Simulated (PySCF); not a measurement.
# C30H12: electronic excitations, NMR shifts, part 2 of 2

PySCF 2.14.0. Atoms count from 0. Earlier steps stand in the parts before.

## 5. NMR shifts: GIAO PBE0/pcSseg-1

What the job is given:

```
{"job": {"kind": "nmr", "basis": "pcSseg-1", "pop": false, "xc": "PBE0"}, "charge": 0, "multiplicity": 1}
C      1.635911    -2.251206     0.135587
C      0.417006    -2.741893    -0.157879
C     -0.677871    -3.196915    -0.422700
C     -1.947248    -3.709351    -0.727712
C     -2.135630    -5.078905    -0.922590
C     -3.387890    -5.575950    -1.222365
C     -4.474408    -4.716412    -1.333734
C     -4.309695    -3.358910    -1.146081
C     -3.051740    -2.835582    -0.841171
C     -2.876989    -1.457447    -0.648519
C     -2.713774    -0.265358    -0.479576
C     -2.547483     1.057872    -0.294915
C     -2.410669     2.253741    -0.130607
C     -2.238617     3.632358     0.061320
C     -3.320298     4.508099    -0.048634
C     -3.143011     5.863866     0.140752
C     -1.884608     6.370254     0.443686
C     -0.802057     5.521623     0.556628
C     -0.959234     4.147158     0.368443
C      0.136112     3.278851     0.481660
C      1.077637     2.516720     0.576892
C      2.130115     1.684277     0.685651
C      3.087839     0.943690     0.786619
C      4.185239     0.077674     0.900209
C      5.455148     0.572150     1.203520
C      6.530513    -0.286052     1.314290
C      6.358949    -1.652098     1.124121
C      5.112066    -2.161419     0.822742
C      4.010961    -1.310972     0.706286
C      2.740817    -1.821049     0.400503
H     -1.286628    -5.741554    -0.834227
H     -3.523495    -6.637089    -1.370813
H     -5.451539    -5.111753    -1.568944
H     -5.150413    -2.685152    -1.231073
H     -4.296031     4.107817    -0.284411
H     -3.985973     6.533293     0.053540
H     -1.752757     7.432231     0.590166
H      0.179129     5.908838     0.791499
H      5.581591     1.635303     1.350382
H      7.508804     0.106078     1.549830
H      7.204341    -2.318357     1.212381
H      4.971705    -3.222550     0.673875
```

Method: GIAO PBE0/pcSseg-1 NMR shielding, non-relativistic, gas phase.

Standard output:

```text
start: PBE on a coarse grid of 38180 points
cycle   1  E = -1148.0705249137  dE =  5.391e+00  |g| = 8.956e-01  |ddm| = 9.669e+00
cycle   2  E = -1147.9992051682  dE =  7.132e-02  |g| = 1.048e+00  |ddm| = 2.778e+00
cycle   3  E = -1148.2221421824  dE = -2.229e-01  |g| = 5.303e-01  |ddm| = 1.678e+00
cycle   4  E = -1148.2911605038  dE = -6.902e-02  |g| = 1.074e-01  |ddm| = 7.474e-01
cycle   5  E = -1148.2930958646  dE = -1.935e-03  |g| = 5.195e-02  |ddm| = 1.643e-01
cycle   6  E = -1148.2939605884  dE = -8.647e-04  |g| = 1.439e-02  |ddm| = 9.989e-02
cycle   7  E = -1148.2940272794  dE = -6.669e-05  |g| = 5.529e-03  |ddm| = 2.485e-02
final grid: 363310 points
cycle   8  E = -1148.5808978510  dE = -1.767e-02  |g| = 6.005e-02  |ddm| = 1.024e+00
cycle   9  E = -1148.5811660685  dE = -2.682e-04  |g| = 5.095e-02  |ddm| = 1.579e-01
cycle  10  E = -1148.5816413899  dE = -4.753e-04  |g| = 2.952e-02  |ddm| = 1.166e-01
cycle  11  E = -1148.5818575081  dE = -2.161e-04  |g| = 8.818e-03  |ddm| = 3.588e-02
cycle  12  E = -1148.5818786441  dE = -2.114e-05  |g| = 2.785e-03  |ddm| = 1.113e-02
cycle  13  E = -1148.5818799386  dE = -1.294e-06  |g| = 1.858e-03  |ddm| = 4.973e-03
cycle  14  E = -1148.5818823664  dE = -2.428e-06  |g| = 3.937e-04  |ddm| = 2.462e-03
cycle  15  E = -1148.5818826996  dE = -3.332e-07  |g| = 7.649e-05  |ddm| = 1.035e-03
converged SCF energy = -1148.5818826996

GIAO shielding tensors (ppm)
atom      isotropic    diamagn.    paramagn.     s11        s22        s33       span
  0 C       95.646     261.490    -165.844     31.798     44.966    210.176    178.378
  1 C       95.649     260.870    -165.221     31.785     44.969    210.193    178.408
  2 C       96.231     254.111    -157.881      8.240     15.926    264.526    256.286
  3 C       56.145     262.892    -206.747    -36.713     38.043    167.104    203.817
  4 C       47.093     235.481    -188.387    -59.691     31.869    169.103    228.794
  5 C       53.423     254.155    -200.732    -54.494     35.900    178.863    233.358
  6 C       53.416     254.147    -200.731    -54.509     35.880    178.878    233.387
  7 C       47.061     235.534    -188.473    -59.737     31.876    169.044    228.780
  8 C       56.157     262.876    -206.719    -36.723     38.009    167.186    203.909
  9 C       96.227     253.263    -157.035      8.232     15.911    264.540    256.308
 10 C       95.626     261.720    -166.094     31.759     44.965    210.153    178.394
 11 C       95.663     261.421    -165.759     31.804     44.970    210.214    178.410
 12 C       96.218     253.845    -157.627      8.208     15.932    264.514    256.306
 13 C       56.144     263.345    -207.201    -36.698     38.000    167.129    203.828
 14 C       47.069     235.948    -188.879    -59.710     31.876    169.042    228.752
 15 C       53.407     254.191    -200.784    -54.522     35.861    178.883    233.405
 16 C       53.431     254.104    -200.673    -54.497     35.912    178.878    233.375
 17 C       47.094     235.557    -188.464    -59.704     31.874    169.111    228.815
 18 C       56.165     262.998    -206.833    -36.709     38.039    167.165    203.874
 19 C       96.195     254.051    -157.856      8.103     15.916    264.566    256.463
 20 C       95.627     260.832    -165.205     31.782     44.973    210.126    178.343
 21 C       95.670     260.817    -165.147     31.802     44.973    210.234    178.431
 22 C       96.198     254.001    -157.803      8.169     15.923    264.502    256.333
 23 C       56.144     262.968    -206.825    -36.715     38.029    167.117    203.832
 24 C       47.099     234.781    -187.682    -59.734     31.880    169.152    228.887
 25 C       53.422     254.162    -200.739    -54.493     35.888    178.871    233.364
 26 C       53.443     254.138    -200.695    -54.478     35.898    178.909    233.387
 27 C       47.080     235.443    -188.362    -59.711     31.879    169.073    228.785
 28 C       56.157     262.909    -206.752    -36.711     38.020    167.164    203.875
 29 C       96.232     253.929    -157.697      8.227     15.930    264.538    256.311
 30 H       23.448      33.704     -10.256     18.658     22.862     28.824     10.167
 31 H       23.908      24.730      -0.821     20.073     24.784     26.869      6.796
 32 H       23.910      24.738      -0.829     20.076     24.784     26.870      6.794
 33 H       23.445      33.672     -10.227     18.655     22.860     28.821     10.166
 34 H       23.442      33.751     -10.309     18.645     22.861     28.821     10.176
 35 H       23.909      24.742      -0.833     20.075     24.781     26.872      6.797
 36 H       23.907      24.700      -0.793     20.072     24.784     26.866      6.794
 37 H       23.447      33.766     -10.319     18.657     22.861     28.823     10.166
 38 H       23.447      33.774     -10.327     18.659     22.859     28.822     10.163
 39 H       23.910      24.676      -0.766     20.075     24.783     26.871      6.796
 40 H       23.910      24.702      -0.791     20.076     24.785     26.871      6.795
 41 H       23.446      33.729     -10.283     18.656     22.861     28.823     10.167
```

Run time: 2.4 min. Hardware: 2 threads of Arm Neoverse N1, shared host; peak memory 2 GiB.

## 6. Electronic excitations: TDDFT OPBE/6-31G*

The job, as its differences from that of step 5:

```diff
@@ -1,2 +1,2 @@
-{"job": {"kind": "nmr", "basis": "pcSseg-1", "pop": false, "xc": "PBE0"}, "charge": 0, "multiplicity": 1}
+{"job": {"kind": "uv", "basis": "6-31G*", "grid": 1, "kgrid": 1, "vcut": 0.3, "nstates": 1, "ntriplets": 0, "tda": false, "delta": [], "pop": false, "xc": "OPBE"}, "charge": 0, "multiplicity": 1}
 C      1.635911    -2.251206     0.135587
```

Method: TDDFT OPBE/6-31G*, vertical, gas phase, core orbitals frozen in the response, virtual orbitals cut by energy.

Standard output:

```text
start: PBE on a coarse grid of 38180 points
cycle   1  E = -1148.7315223208  dE =  5.440e+00  |g| = 9.040e-01  |ddm| = 2.959e+01
cycle   2  E = -1148.6725219877  dE =  5.900e-02  |g| = 1.036e+00  |ddm| = 1.114e+01
cycle   3  E = -1148.8800589171  dE = -2.075e-01  |g| = 5.857e-01  |ddm| = 4.839e+00
cycle   4  E = -1148.9667603768  dE = -8.670e-02  |g| = 1.048e-01  |ddm| = 1.039e+00
cycle   5  E = -1148.9684418431  dE = -1.681e-03  |g| = 5.605e-02  |ddm| = 5.289e-01
cycle   6  E = -1148.9695196133  dE = -1.078e-03  |g| = 1.395e-02  |ddm| = 1.451e-01
cycle   7  E = -1148.9695776419  dE = -5.803e-05  |g| = 5.922e-03  |ddm| = 5.180e-02
final grid: 170783 points
cycle   8  E = -1149.6038142606  dE = -1.113e-02  |g| = 3.224e-02  |ddm| = 8.601e+00
cycle   9  E = -1149.6033500721  dE =  4.642e-04  |g| = 5.160e-02  |ddm| = 4.442e-01
cycle  10  E = -1149.6038296638  dE = -4.796e-04  |g| = 3.077e-02  |ddm| = 1.817e-01
cycle  11  E = -1149.6040726765  dE = -2.430e-04  |g| = 9.743e-03  |ddm| = 5.602e-02
cycle  12  E = -1149.6040937615  dE = -2.108e-05  |g| = 5.176e-03  |ddm| = 2.077e-02
cycle  13  E = -1149.6041014985  dE = -7.737e-06  |g| = 1.178e-03  |ddm| = 1.379e-02
cycle  14  E = -1149.6041007697  dE =  7.287e-07  |g| = 2.555e-04  |ddm| = 1.543e-02
cycle  15  E = -1149.6041009144  dE = -1.446e-07  |g| = 1.548e-04  |ddm| = 1.135e-02
cycle  16  E = -1149.6041021242  dE = -1.210e-06  |g| = 4.753e-05  |ddm| = 7.790e-03
converged SCF energy = -1149.6041021242

Static polarisability (au): isotropic 420.502, principal 36.306 612.558 612.641

Singlet excitations
state   eV       nm        f      main configurations
  1   2.4673    502.5   0.00000   H-1->L 0.27, H->L+1 0.27, H->L 0.23
```

Run time: 34 s. Hardware: 2 threads of Arm Neoverse N1, shared host; peak memory 1.1 GiB.

## 7. Outcome

This closing draws on all 2 parts.

```
                                                                quantity                                value
                                           lowest singlet (B3LYP/6-31G*)          2.87 eV (432 nm), f = 0.000
                                brightest single state of those computed          state 4, 3.36 eV, f = 0.672
                                                          lowest triplet                              2.30 eV
                                       vertical ionisation energy (ΔSCF)                              6.78 eV
13C shifts against TMS (B3LYP/pcSseg-1, means over atoms taken as alike)  140.3, 133.8, 131.7, 90.3, 89.8 ppm
 1H shifts against TMS (B3LYP/pcSseg-1, means over atoms taken as alike)                       8.13, 7.65 ppm
                                                                    runs   1 failed, 0 ended on unsound input
```

What this shows: The lowest singlet, at 2.87 eV, is HOMO→LUMO 0.38, HOMO−1→LUMO+1 0.38 and is dark; of the 16 states computed, the strongest absorption comes from states 3 to 4 together at 3.36 eV. The lowest triplet lies 0.57 eV below the lowest singlet (triplets in Tamm-Dancoff, singlets in full TDDFT). ΔSCF puts the ionisation energy at 6.78 eV, 1.20 eV above −ε(HOMO). At B3LYP/pcSseg-1: The largest span, 258 ppm, is at C2, C9, C12, C19, C22, C29, where the paramagnetic term is -166 ppm. NICS(1)zz of -26 ppm above the planar ring from C3 marks a diatropic (aromatic) ring current.
